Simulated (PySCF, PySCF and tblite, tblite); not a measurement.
# C5H10FN: a path driven as ring inversion, and NMR exchange, part 2 of 2

PySCF and tblite. Atoms count from 0. The steps go on from the part before.

## Step 7: Shieldings, saddle of leg 1: PBE0/pcSseg-1

What the job is given:

```
{"job": {"kind": "nmr", "xc": "PBE0", "basis": "pcSseg-1", "pop": false}, "charge": 0, "multiplicity": 1}
C      1.963896     0.077011    -0.268841
N      0.793626     0.094500     0.585191
C      0.016183    -1.146902     0.517524
C     -1.430334    -0.776331     0.149445
C     -1.309619     0.622194    -0.441171
F     -1.031635     0.549858    -1.795328
C     -0.112583     1.202801     0.311677
H      2.522150     1.000104    -0.118971
H      2.598760    -0.756667     0.028276
H      1.721297    -0.023569    -1.336443
H      0.060167    -1.650696     1.487608
H      0.440036    -1.818543    -0.235295
H     -2.062650    -0.733639     1.035159
H     -1.865324    -1.473104    -0.564272
H     -2.219537     1.223682    -0.357638
H      0.379911     1.989967    -0.258856
H     -0.464343     1.619335     1.261936
```

Output:

```text
coarse grid: 13784 points
cycle   1  E = -350.5919909044  dE =  8.301e-01  |g| = 5.168e-01  |ddm| = 3.497e+00
cycle   2  E = -350.5678069737  dE =  2.418e-02  |g| = 6.791e-01  |ddm| = 9.196e-01
cycle   3  E = -350.6435684913  dE = -7.576e-02  |g| = 6.680e-02  |ddm| = 5.160e-01
cycle   4  E = -350.6442463255  dE = -6.778e-04  |g| = 2.827e-02  |ddm| = 5.967e-02
cycle   5  E = -350.6444179843  dE = -1.717e-04  |g| = 5.364e-03  |ddm| = 2.482e-02
cycle   6  E = -350.6444238865  dE = -5.902e-06  |g| = 1.143e-03  |ddm| = 5.865e-03
final grid: 132360 points
cycle   7  E = -350.6921819051  dE = -4.194e-05  |g| = 9.257e-03  |ddm| = 2.931e-02
cycle   8  E = -350.6921702432  dE =  1.166e-05  |g| = 1.213e-02  |ddm| = 1.780e-02
cycle   9  E = -350.6922023364  dE = -3.209e-05  |g| = 1.143e-03  |ddm| = 9.812e-03
cycle  10  E = -350.6922025490  dE = -2.126e-07  |g| = 2.544e-04  |ddm| = 8.971e-04
cycle  11  E = -350.6922025593  dE = -1.030e-08  |g| = 3.996e-05  |ddm| = 1.909e-04
cycle  12  E = -350.6922025596  dE = -2.713e-10  |g| = 1.499e-05  |ddm| = 4.795e-05
converged SCF energy = -350.6922025596

GIAO shielding tensors (ppm)
atom      isotropic    diamagn.    paramagn.     s11        s22        s33       span
  0 C      137.439     245.949    -108.509    109.290    120.993    182.036     72.746
  1 N      229.112     323.304     -94.192    149.365    258.548    279.423    130.058
  2 C      129.944     245.053    -115.109     92.384    119.083    178.365     85.980
  3 C      149.571     250.904    -101.333    124.212    150.204    174.296     50.084
  4 C       87.109     242.845    -155.737     58.667     77.211    125.449     66.782
  5 F      369.868     475.647    -105.780    317.387    386.505    405.711     88.324
  6 C      120.538     246.728    -126.189     91.066    120.505    150.043     58.977
  7 H       29.152      29.365      -0.213     24.790     26.358     36.308     11.518
  8 H       29.236      29.386      -0.150     24.816     26.434     36.459     11.643
  9 H       29.118      30.365      -1.247     24.169     28.188     34.998     10.829
 10 H       28.218      29.752      -1.533     22.899     26.803     34.952     12.052
 11 H       28.966      31.192      -2.226     24.288     28.638     33.972      9.685
 12 H       29.977      30.599      -0.621     25.048     27.854     37.031     11.983
 13 H       29.419      29.830      -0.410     25.896     26.866     35.496      9.600
 14 H       26.654      29.590      -2.935     22.719     26.551     30.694      7.975
 15 H       28.752      30.755      -2.003     24.665     27.789     33.802      9.137
 16 H       28.588      30.324      -1.736     23.341     26.946     35.476     12.135
```

Wall time 16 s (1 thread of INTEL XEON PLATINUM 8581C at 2.30GHz, shared host); peak memory 0.79 GiB.

Key values: HOMO -5.96 eV, LUMO 1.34 eV; dipole 1.01 D.

## Step 8: Shieldings, end: PBE0/pcSseg-1

What the job is given:

```
{"job": {"kind": "nmr", "xc": "PBE0", "basis": "pcSseg-1", "pop": false}, "charge": 0, "multiplicity": 1}
C      1.784035    -0.046282    -0.497348
N      0.873286     0.115427     0.622612
C     -0.000915    -1.030012     0.819834
C     -1.207138    -0.840785    -0.124761
C     -1.265032     0.674792    -0.340373
F     -1.143994     0.976472    -1.685762
C     -0.051016     1.221361     0.440012
H      2.422888     0.834084    -0.552996
H      2.413545    -0.915092    -0.311524
H      1.278292    -0.173357    -1.462369
H     -0.339650    -1.012540     1.860174
H      0.532671    -1.962249     0.643200
H     -2.127028    -1.232531     0.302439
H     -1.033876    -1.329247    -1.083580
H     -2.208336     1.130892    -0.026191
H      0.418346     2.052557    -0.083697
H     -0.382294     1.559643     1.425605
```

Output:

```text
coarse grid: 13784 points
cycle   1  E = -350.5910687069  dE =  8.307e-01  |g| = 5.195e-01  |ddm| = 3.526e+00
cycle   2  E = -350.5682499596  dE =  2.282e-02  |g| = 6.771e-01  |ddm| = 8.810e-01
cycle   3  E = -350.6427817197  dE = -7.453e-02  |g| = 6.772e-02  |ddm| = 4.862e-01
cycle   4  E = -350.6434829215  dE = -7.012e-04  |g| = 2.876e-02  |ddm| = 6.028e-02
cycle   5  E = -350.6436599669  dE = -1.770e-04  |g| = 5.680e-03  |ddm| = 2.437e-02
cycle   6  E = -350.6436666618  dE = -6.695e-06  |g| = 1.021e-03  |ddm| = 6.127e-03
final grid: 132360 points
cycle   7  E = -350.6926786924  dE = -4.694e-05  |g| = 9.050e-03  |ddm| = 3.036e-02
cycle   8  E = -350.6926681179  dE =  1.057e-05  |g| = 1.166e-02  |ddm| = 1.696e-02
cycle   9  E = -350.6926987250  dE = -3.061e-05  |g| = 1.160e-03  |ddm| = 9.326e-03
cycle  10  E = -350.6926989264  dE = -2.014e-07  |g| = 3.060e-04  |ddm| = 8.967e-04
cycle  11  E = -350.6926989409  dE = -1.457e-08  |g| = 4.199e-05  |ddm| = 2.109e-04
cycle  12  E = -350.6926989413  dE = -3.183e-10  |g| = 1.350e-05  |ddm| = 4.870e-05
converged SCF energy = -350.6926989413

GIAO shielding tensors (ppm)
atom      isotropic    diamagn.    paramagn.     s11        s22        s33       span
  0 C      140.753     247.530    -106.777    108.694    128.883    184.682     75.988
  1 N      211.959     321.796    -109.837    165.324    210.888    259.666     94.342
  2 C      128.826     247.293    -118.467     89.506    124.249    172.724     83.218
  3 C      151.833     250.456     -98.623    119.813    152.333    183.354     63.542
  4 C       85.962     244.451    -158.489     48.493     78.780    130.615     82.122
  5 F      353.488     474.480    -120.992    313.718    367.584    379.162     65.444
  6 C      120.341     247.712    -127.371     91.556    120.157    149.310     57.754
  7 H       29.167      29.762      -0.595     25.022     26.432     36.047     11.025
  8 H       29.351      29.935      -0.584     25.037     26.617     36.400     11.362
  9 H       28.966      30.923      -1.957     24.068     28.157     34.672     10.604
 10 H       28.934      30.516      -1.582     22.873     27.705     36.225     13.352
 11 H       28.763      30.972      -2.209     24.373     27.302     34.613     10.239
 12 H       29.742      29.989      -0.247     25.278     27.763     36.186     10.908
 13 H       29.421      30.489      -1.068     26.258     27.283     34.722      8.464
 14 H       26.414      29.828      -3.414     23.150     26.068     30.024      6.874
 15 H       28.673      30.681      -2.007     24.814     27.303     33.903      9.089
 16 H       28.848      30.446      -1.598     23.355     27.552     35.637     12.283
```

It took 16 s on 1 thread of INTEL XEON PLATINUM 8581C at 2.30GHz, shared host; peak memory 0.79 GiB.

This run: HOMO -6.21 eV, LUMO 1.30 eV; dipole 1.18 D.

## Step 9: Kinetics and line shapes

What the job is given:

```
{"job": {"smiles": "CN1CCC(F)C1", "charge": 0, "mult": 1, "motion": "ring", "what": "5-membered ring", "atoms": [1, 2, 3, 4, 6], "ring": [1, 2, 3, 4, 6], "study": "path", "level": {"kind": "nmr", "xc": "PBE0", "basis": "pcSseg-1"}, "fields": [100, 360, 600], "first": 3, "seed": 900, "kind": "path"}, "charge": 0, "multiplicity": 1}
C      2.089500     0.122488     0.245304
N      0.671013     0.084076     0.499910
C      0.026131    -1.158186     0.112884
C     -1.455396    -0.815638     0.233175
C     -1.517899     0.638572    -0.243584
F     -1.966457     0.695837    -1.550486
C     -0.071366     1.141805    -0.167374
H      2.485831     1.076303     0.590455
H      2.570051    -0.678732     0.804600
H      2.334646     0.004139    -0.822875
H      0.333350    -1.962325     0.782666
H      0.271599    -1.445764    -0.924290
H     -1.772768    -0.873853     1.272689
H     -2.092639    -1.453069    -0.376010
H     -2.222174     1.247605     0.330345
H      0.287510     1.317641    -1.195040
H      0.022069     2.071129     0.397722
```

Output:

```text
stationary points (kcal/mol above the start)
  n  kind          group   xTB      DFT    lowest mode
  0  minimum      C1       0.00     0.00      51.4
  1  saddle       C1       1.92     3.34     -77.9
  2  minimum      C1       0.12     2.87      80.9

GFN2-xTB energies: T/K, barrier G, reaction G (kcal/mol), k forward, k back (1/s)
 150.00     2.14     0.63   2.36e+09   1.93e+10
 200.00     2.24     0.65   1.48e+10   7.58e+10
 250.00     2.36     0.67   4.52e+10   1.76e+11
 298.15     2.48     0.70   9.39e+10   3.06e+11
 350.00     2.63     0.73   1.66e+11   4.72e+11
 400.00     2.78     0.75   2.52e+11   6.48e+11
 500.00     3.11     0.79   4.58e+11   1.02e+12

PBE0/pcSseg-1 + D3(BJ) energies: T/K, barrier G, reaction G (kcal/mol), k forward, k back (1/s)
 150.00     3.56     3.38   2.03e+07   1.69e+12
 200.00     3.66     3.40   4.17e+08   2.17e+12
 250.00     3.78     3.43    2.6e+09   2.57e+12
 298.15     3.90     3.45   8.58e+09    2.9e+12
 350.00     4.05     3.48   2.16e+10   3.21e+12
 400.00     4.20     3.50   4.23e+10   3.47e+12
 500.00     4.52     3.55    1.1e+11   3.89e+12
```

Barriers by level (kcal/mol; entropies in cal/(mol K)). Zero-point and thermal terms come from xTB in every row. ΔG‡ leaves symmetry out; the rate counts one path; effective ΔG‡, where given, is the barrier that would give that rate by Eyring's equation alone:

| level | ΔE‡ | with zero-point | ΔH‡ | ΔS‡ | ΔG‡ (298 K) | ΔE of reaction | k at 298 K (1/s) | effective ΔG‡ |
| --- | --- | --- | --- | --- | --- | --- | --- | --- |
| GFN2-xTB | 1.92 | 1.97 | 1.48 | -3.4 | 2.48 | 0.12 | 9.4e+10 | 2.48 |
| PBE0/pcSseg-1 + D3(BJ) | 3.34 | 3.39 | 2.90 | -3.4 | 3.90 | 2.87 | 8.6e+09 | 3.90 |

Sites that the driver pairs across this motion, and where their lines would merge (no couplings; faster rotations, inversion at nitrogen or exchange between molecules can average them sooner):

| nucleus | sites: shielding (ppm) | proton frequency (MHz) | spread (Hz) | coalescence (K) | lines at 298 K |
| --- | --- | --- | --- | --- | --- |
| 19F | F5: 366.3; F5 (end): 353.5 | 600 | 7241 | not given | – |
| 13C | C3: 148.0; C3 (end): 151.8 | 600 | 577 | not given | – |
| 1H | H15: 29.52; H15 (end): 28.67 | 600 | 509 | not given | – |
| 13C | C4: 89.2; C4 (end): 86.0 | 600 | 483 | not given | – |
| 13C | C0: 143.6; C0 (end): 140.8 | 600 | 425 | not given | – |
| 1H | H11: 29.47; H11 (end): 28.76 | 600 | 422 | not given | – |
| 1H | H16: 28.17; H16 (end): 28.85 | 600 | 406 | not given | – |
| 1H | H13: 29.72; H13 (end): 29.42 | 600 | 181 | not given | – |

A dash: the driver gave no coalescence for this row (it judged the minor form too scarce).

Rows that set an atom against itself at the end compare its shielding in the two forms.

## Step 10: Nudged elastic band

What the job is given:

```
{"job": {"images": 3, "climb": false, "steps": 60, "xc": "GFN2-xTB", "basis": "xTB", "kind": "neb"}, "charge": 0, "multiplicity": 1}
C      2.089500     0.122488     0.245304
N      0.671013     0.084076     0.499910
C      0.026131    -1.158186     0.112884
C     -1.455396    -0.815638     0.233175
C     -1.517899     0.638572    -0.243584
F     -1.966457     0.695837    -1.550486
C     -0.071366     1.141805    -0.167374
H      2.485831     1.076303     0.590455
H      2.570051    -0.678732     0.804600
H      2.334646     0.004139    -0.822875
H      0.333350    -1.962325     0.782666
H      0.271599    -1.445764    -0.924290
H     -1.772768    -0.873853     1.272689
H     -2.092639    -1.453069    -0.376010
H     -2.222174     1.247605     0.330345
H      0.287510     1.317641    -1.195040
H      0.022069     2.071129     0.397722
```

Output:

```text
image   E - E0 / eV
  0       0.0000
  1       0.0816
  2       0.0051
```

This input is unsound on purpose: too few images.

The highest point is number 1, 1.9 kcal/mol above the first.

## Step 11: Outcome

The summary covers parts 1 to 2.

```
                        quantity                             value
barrier (PBE0/pcSseg-1 + D3(BJ))  ΔE‡ 3.3, ΔG‡(298 K) 3.9 kcal/mol
              barrier (GFN2-xTB)                  ΔE‡ 1.9 kcal/mol
                   rate at 298 K                       8.6e+09 s⁻¹
                 end of the path       2.9 kcal/mol from the start
```

**Reading.** The barrier is 3.3 kcal/mol at the DFT level (xTB: 1.9); with thermal terms and the count of paths the DFT value gives a rate of 8.6e+09 s⁻¹ at 298 K. An error of 1.4 kcal/mol changes that rate tenfold.

Hardware for the timed runs behind this: one thread of Intel Xeon Platinum 8581C. The machines were shared with other jobs.
